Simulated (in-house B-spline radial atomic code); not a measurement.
# Db²⁺: a fraction of an electron removed from 5d, part 2 of 2

Aim: the energy of Db²⁺ as a fraction of an electron is removed from 5d, to see how far it bends away from a straight line.

Calculated with an in-house B-spline radial atomic code; scalar-relativistic (X2C) PBEsol, spin-polarised. Aim: the energy of Db²⁺ as a fraction of an electron is removed from 5d, to see how far it bends away from a straight line.

### 9 0.72 electron removed from 5d

The run's settings:

```ini
Z = 105
electrons = 102.28
configuration = [Xe] 4f14 5d9.28 5f14 6s2 6p6 6d2 7s1
hamiltonian = x2c
method = pbesol
spin_polarised = True
nucleus = fermi
rms_radius = 5.959947587995139
mass_number = 268
atomic_mass = 268.125669
speed_of_light = 137.035999084
```

Result record:

```text
status: converged
scf [iteration, energy, orbital gradient]:
  - [1, -39500.2762868, 2.51]
  - [2, -39504.7237886, 0.286]
  - [3, -39505.2681405, 0.109]
  - [4, -39505.3122658, 0.0404]
  - [5, -39505.3157035, 0.00846]
  - [6, -39505.3163422, 0.00259]
  - [7, -39505.3164276, 0.00178]
  - [8, -39505.3165208, 2.25e-05]
  - [9, -39505.3165209, 8.52e-07]
energy [hartree]: {"total": -39505.3165209, "kinetic": 52903.490925, "nuclear": -106144.206842, "coulomb": 14353.6826173, "xc": -618.283221156}
orbitals [hartree, bohr; first row names the columns]:
  - ["name", "occ", "eps", "<r>"]
  - ["1s up", 1.0, -5905.5848, 0.010033]
  - ["1s down", 1.0, -5905.5836, 0.010033]
  - ["2s up", 1.0, -1165.6388, 0.045171]
  - ["2s down", 1.0, -1165.6284, 0.045171]
  - ["2p up", 3.0, -926.52704, 0.044111]
  - ["2p down", 3.0, -926.51776, 0.044111]
  - ["3s up", 1.0, -307.33914, 0.11944]
  - ["3s down", 1.0, -307.33403, 0.11944]
  - ["3p up", 3.0, -242.60211, 0.12621]
  - ["3p down", 3.0, -242.59682, 0.12621]
  - ["3d up", 5.0, -192.64124, 0.11718]
  - ["3d down", 5.0, -192.63316, 0.11718]
  - ["4s up", 1.0, -85.161457, 0.25707]
  - ["4s down", 1.0, -85.152031, 0.25707]
  - ["4p up", 3.0, -64.005368, 0.28145]
  - ["4p down", 3.0, -63.996624, 0.28145]
  - ["4d up", 5.0, -45.241518, 0.29279]
  - ["4d down", 5.0, -45.231422, 0.29278]
  - ["5s up", 1.0, -21.328157, 0.51577]
  - ["5s down", 1.0, -21.299029, 0.5157]
  - ["5p up", 3.0, -14.364456, 0.5851]
  - ["5p down", 3.0, -14.333247, 0.58512]
  - ["4f up", 7.0, -27.662581, 0.28089]
  - ["4f down", 7.0, -27.652515, 0.28085]
  - ["5d up", 5.0, -7.8116391, 0.67309]
  - ["5d down", 4.28, -7.7813807, 0.67322]
  - ["5f up", 7.0, -1.9986631, 0.88036]
  - ["5f down", 7.0, -1.9678082, 0.87713]
  - ["6s up", 1.0, -4.1494359, 1.1033]
  - ["6s down", 1.0, -4.1195218, 1.0997]
  - ["6p up", 3.0, -2.4319668, 1.3722]
  - ["6p down", 3.0, -2.3841088, 1.3604]
  - ["6d up", 2.0, -1.0245796, 2.01]
  - ["7s up", 1.0, -1.0451722, 2.5854]
sum_r [bohr^k]: {"-1": 1085.138, "1": 51.70323, "2": 55.6349}
energy_minus_base [hartree]: 5.41247066
```

It took 0.25 s on 1 thread, shared host.

### 10 0.85 electron removed from 5d

The settings differ from step 9 so:

```diff
@@ -1,4 +1,4 @@
 Z = 105
-electrons = 102.28
-configuration = [Xe] 4f14 5d9.28 5f14 6s2 6p6 6d2 7s1
+electrons = 102.15
+configuration = [Xe] 4f14 5d9.15 5f14 6s2 6p6 6d2 7s1
 hamiltonian = x2c
```

Result record:

```text
status: converged
scf [iteration, energy, orbital gradient]:
  - [1, -39499.0101382, 2.51]
  - [2, -39503.5612267, 0.28]
  - [3, -39504.2432197, 0.111]
  - [4, -39504.2938324, 0.0405]
  - [5, -39504.2975227, 0.00822]
  - [6, -39504.2982317, 0.00377]
  - [7, -39504.298516, 0.00165]
  - [8, -39504.2986012, 2.11e-05]
  - [9, -39504.2986012, 4.52e-07]
energy [hartree]: {"total": -39504.2986012, "kinetic": 52902.5720671, "nuclear": -106131.6851, "coulomb": 14342.9503359, "xc": -618.135903844}
orbitals [hartree, bohr; first row names the columns]:
  - ["name", "occ", "eps", "<r>"]
  - ["1s up", 1.0, -5905.7055, 0.010033]
  - ["1s down", 1.0, -5905.7042, 0.010033]
  - ["2s up", 1.0, -1165.7606, 0.045171]
  - ["2s down", 1.0, -1165.7487, 0.045171]
  - ["2p up", 3.0, -926.64887, 0.044111]
  - ["2p down", 3.0, -926.63819, 0.044111]
  - ["3s up", 1.0, -307.45451, 0.11944]
  - ["3s down", 1.0, -307.44858, 0.11944]
  - ["3p up", 3.0, -242.71729, 0.12621]
  - ["3p down", 3.0, -242.71115, 0.12621]
  - ["3d up", 5.0, -192.75728, 0.11717]
  - ["3d down", 5.0, -192.74793, 0.11717]
  - ["4s up", 1.0, -85.27477, 0.25707]
  - ["4s down", 1.0, -85.26389, 0.25707]
  - ["4p up", 3.0, -64.11829, 0.28145]
  - ["4p down", 3.0, -64.108212, 0.28144]
  - ["4d up", 5.0, -45.354415, 0.29278]
  - ["4d down", 5.0, -45.342779, 0.29277]
  - ["5s up", 1.0, -21.437167, 0.5157]
  - ["5s down", 1.0, -21.403267, 0.51561]
  - ["5p up", 3.0, -14.471007, 0.58492]
  - ["5p down", 3.0, -14.434581, 0.58494]
  - ["4f up", 7.0, -27.775165, 0.28088]
  - ["4f down", 7.0, -27.763537, 0.28084]
  - ["5d up", 5.0, -7.9143271, 0.67259]
  - ["5d down", 4.15, -7.8790732, 0.67278]
  - ["5f up", 7.0, -2.0922558, 0.87672]
  - ["5f down", 7.0, -2.0576213, 0.874]
  - ["6s up", 1.0, -4.2326333, 1.1012]
  - ["6s down", 1.0, -4.2006384, 1.0978]
  - ["6p up", 3.0, -2.5061649, 1.3672]
  - ["6p down", 3.0, -2.4568299, 1.3558]
  - ["6d up", 2.0, -1.0834601, 1.9867]
  - ["7s up", 1.0, -1.0935531, 2.5615]
sum_r [bohr^k]: {"-1": 1085.019, "1": 51.45915, "2": 54.98033}
energy_minus_base [hartree]: 6.43039028
```

Run time: 0.26 s. Hardware: 1 thread, shared host.

### 11 0.91 electron removed from 5d

The settings differ from step 10 so:

```diff
@@ -1,4 +1,4 @@
 Z = 105
-electrons = 102.15
-configuration = [Xe] 4f14 5d9.15 5f14 6s2 6p6 6d2 7s1
+electrons = 102.09
+configuration = [Xe] 4f14 5d9.09 5f14 6s2 6p6 6d2 7s1
 hamiltonian = x2c
```

Result record:

```text
status: converged
scf [iteration, energy, orbital gradient]:
  - [1, -39498.3990287, 2.51]
  - [2, -39502.9990979, 0.277]
  - [3, -39503.7654809, 0.112]
  - [4, -39503.8194601, 0.0405]
  - [5, -39503.8232983, 0.00819]
  - [6, -39503.8240494, 0.00415]
  - [7, -39503.8244227, 0.00152]
  - [8, -39503.8244957, 1.98e-05]
  - [9, -39503.8244957, 4.99e-07]
energy [hartree]: {"total": -39503.8244957, "kinetic": 52902.1440781, "nuclear": -106125.867414, "coulomb": 14337.9663504, "xc": -618.067509899}
orbitals [hartree, bohr; first row names the columns]:
  - ["name", "occ", "eps", "<r>"]
  - ["1s up", 1.0, -5905.7616, 0.010033]
  - ["1s down", 1.0, -5905.7603, 0.010033]
  - ["2s up", 1.0, -1165.8172, 0.045171]
  - ["2s down", 1.0, -1165.8045, 0.045171]
  - ["2p up", 3.0, -926.70548, 0.044111]
  - ["2p down", 3.0, -926.69415, 0.044111]
  - ["3s up", 1.0, -307.50812, 0.11944]
  - ["3s down", 1.0, -307.50182, 0.11944]
  - ["3p up", 3.0, -242.77083, 0.12621]
  - ["3p down", 3.0, -242.76428, 0.12621]
  - ["3d up", 5.0, -192.81121, 0.11717]
  - ["3d down", 5.0, -192.80127, 0.11717]
  - ["4s up", 1.0, -85.327429, 0.25707]
  - ["4s down", 1.0, -85.315877, 0.25707]
  - ["4p up", 3.0, -64.170767, 0.28145]
  - ["4p down", 3.0, -64.160072, 0.28144]
  - ["4d up", 5.0, -45.40688, 0.29278]
  - ["4d down", 5.0, -45.394532, 0.29276]
  - ["5s up", 1.0, -21.487818, 0.51566]
  - ["5s down", 1.0, -21.45171, 0.51556]
  - ["5p up", 3.0, -14.520515, 0.58483]
  - ["5p down", 3.0, -14.481676, 0.58486]
  - ["4f up", 7.0, -27.827486, 0.28087]
  - ["4f down", 7.0, -27.815136, 0.28083]
  - ["5d up", 5.0, -7.9620439, 0.67236]
  - ["5d down", 4.09, -7.9244774, 0.67257]
  - ["5f up", 7.0, -2.1357816, 0.87506]
  - ["5f down", 7.0, -2.0993905, 0.87257]
  - ["6s up", 1.0, -4.2713014, 1.1003]
  - ["6s down", 1.0, -4.2383454, 1.0969]
  - ["6p up", 3.0, -2.5406625, 1.3648]
  - ["6p down", 3.0, -2.490647, 1.3537]
  - ["6d up", 2.0, -1.1109147, 1.9764]
  - ["7s up", 1.0, -1.1160862, 2.5507]
sum_r [bohr^k]: {"-1": 1084.964, "1": 51.34798, "2": 54.68651}
energy_minus_base [hartree]: 6.90449583
```

Run time: 0.27 s. Hardware: 1 thread, shared host.

### 12 1 electron removed from 5d

The settings differ from step 11 so:

```diff
@@ -1,4 +1,4 @@
 Z = 105
-electrons = 102.09
-configuration = [Xe] 4f14 5d9.09 5f14 6s2 6p6 6d2 7s1
+electrons = 102.0
+configuration = [Xe] 4f14 5d9 5f14 6s2 6p6 6d2 7s1
 hamiltonian = x2c
```

Result record:

```text
status: converged
scf [iteration, energy, orbital gradient]:
  - [1, -39497.4485459, 2.51]
  - [2, -39502.1241135, 0.272]
  - [3, -39503.0433784, 0.114]
  - [4, -39503.1027462, 0.0406]
  - [5, -39503.1068526, 0.00823]
  - [6, -39503.1076797, 0.00456]
  - [7, -39503.1081543, 0.00149]
  - [8, -39503.1082149, 1.75e-05]
  - [9, -39503.1082149, 9.11e-07]
energy [hartree]: {"total": -39503.1082149, "kinetic": 52901.4974301, "nuclear": -106117.096156, "coulomb": 14330.4549655, "xc": -617.964454819}
orbitals [hartree, bohr; first row names the columns]:
  - ["name", "occ", "eps", "<r>"]
  - ["1s up", 1.0, -5905.8461, 0.010033]
  - ["1s down", 1.0, -5905.8448, 0.010033]
  - ["2s up", 1.0, -1165.9025, 0.045171]
  - ["2s down", 1.0, -1165.8888, 0.045171]
  - ["2p up", 3.0, -926.79082, 0.044111]
  - ["2p down", 3.0, -926.77852, 0.044111]
  - ["3s up", 1.0, -307.58898, 0.11944]
  - ["3s down", 1.0, -307.58211, 0.11944]
  - ["3p up", 3.0, -242.85156, 0.12621]
  - ["3p down", 3.0, -242.84442, 0.12621]
  - ["3d up", 5.0, -192.89253, 0.11717]
  - ["3d down", 5.0, -192.88171, 0.11717]
  - ["4s up", 1.0, -85.406838, 0.25706]
  - ["4s down", 1.0, -85.394277, 0.25707]
  - ["4p up", 3.0, -64.249901, 0.28144]
  - ["4p down", 3.0, -64.238279, 0.28144]
  - ["4d up", 5.0, -45.485994, 0.29278]
  - ["4d down", 5.0, -45.472577, 0.29275]
  - ["5s up", 1.0, -21.564189, 0.51561]
  - ["5s down", 1.0, -21.524761, 0.5155]
  - ["5p up", 3.0, -14.595162, 0.5847]
  - ["5p down", 3.0, -14.552693, 0.58473]
  - ["4f up", 7.0, -27.906387, 0.28086]
  - ["4f down", 7.0, -27.892951, 0.28082]
  - ["5d up", 5.0, -8.0339928, 0.67202]
  - ["5d down", 4.0, -7.9929489, 0.67226]
  - ["5f up", 7.0, -2.2014521, 0.87262]
  - ["5f down", 7.0, -2.1624119, 0.87046]
  - ["6s up", 1.0, -4.3296152, 1.0988]
  - ["6s down", 1.0, -4.2952163, 1.0956]
  - ["6p up", 3.0, -2.592701, 1.3614]
  - ["6p down", 3.0, -2.5416662, 1.3505]
  - ["6d up", 2.0, -1.1524208, 1.9613]
  - ["7s up", 1.0, -1.1501226, 2.5348]
sum_r [bohr^k]: {"-1": 1084.88, "1": 51.18288, "2": 54.25505}
energy_minus_base [hartree]: 7.62077658
```

Wall time 0.25 s (1 thread, shared host).

### 13 Energy against the fraction

What follows sums up all 2 parts.

| fraction | energy change (eV) | less the straight line (eV) | level 5d down (eV) | sum of <r²> (bohr²) |
| --- | --- | --- | --- | --- |
| 0 | 0.0000 | 0.0000 | -197.52 | 59.812 |
| 0.11 | 21.8431 | -0.9678 | -199.63 | 59.102 |
| 0.18 | 35.8649 | -1.4621 | -200.99 | 58.665 |
| 0.33 | 66.2332 | -2.1995 | -203.93 | 57.767 |
| 0.43 | 86.7248 | -2.4451 | -205.91 | 57.194 |
| 0.5 | 101.1872 | -2.4988 | -207.30 | 56.804 |
| 0.59 | 119.9257 | -2.4237 | -209.11 | 56.316 |
| 0.72 | 147.2808 | -2.0269 | -211.74 | 55.635 |
| 0.85 | 174.9798 | -1.2863 | -214.40 | 54.980 |
| 0.91 | 187.8809 | -0.8275 | -215.64 | 54.687 |
| 1 | 207.3719 | 0.0000 | -217.50 | 54.255 |

**Reading.** From fraction 0 to 1 the energy changes by 207.372 eV. It sags under the straight line by up to 2.50 eV (at 0.5). Slater's transition state, the slope from the orbital energy at fraction 0.5 (Janak's theorem), gives 207.304 eV for the whole step.
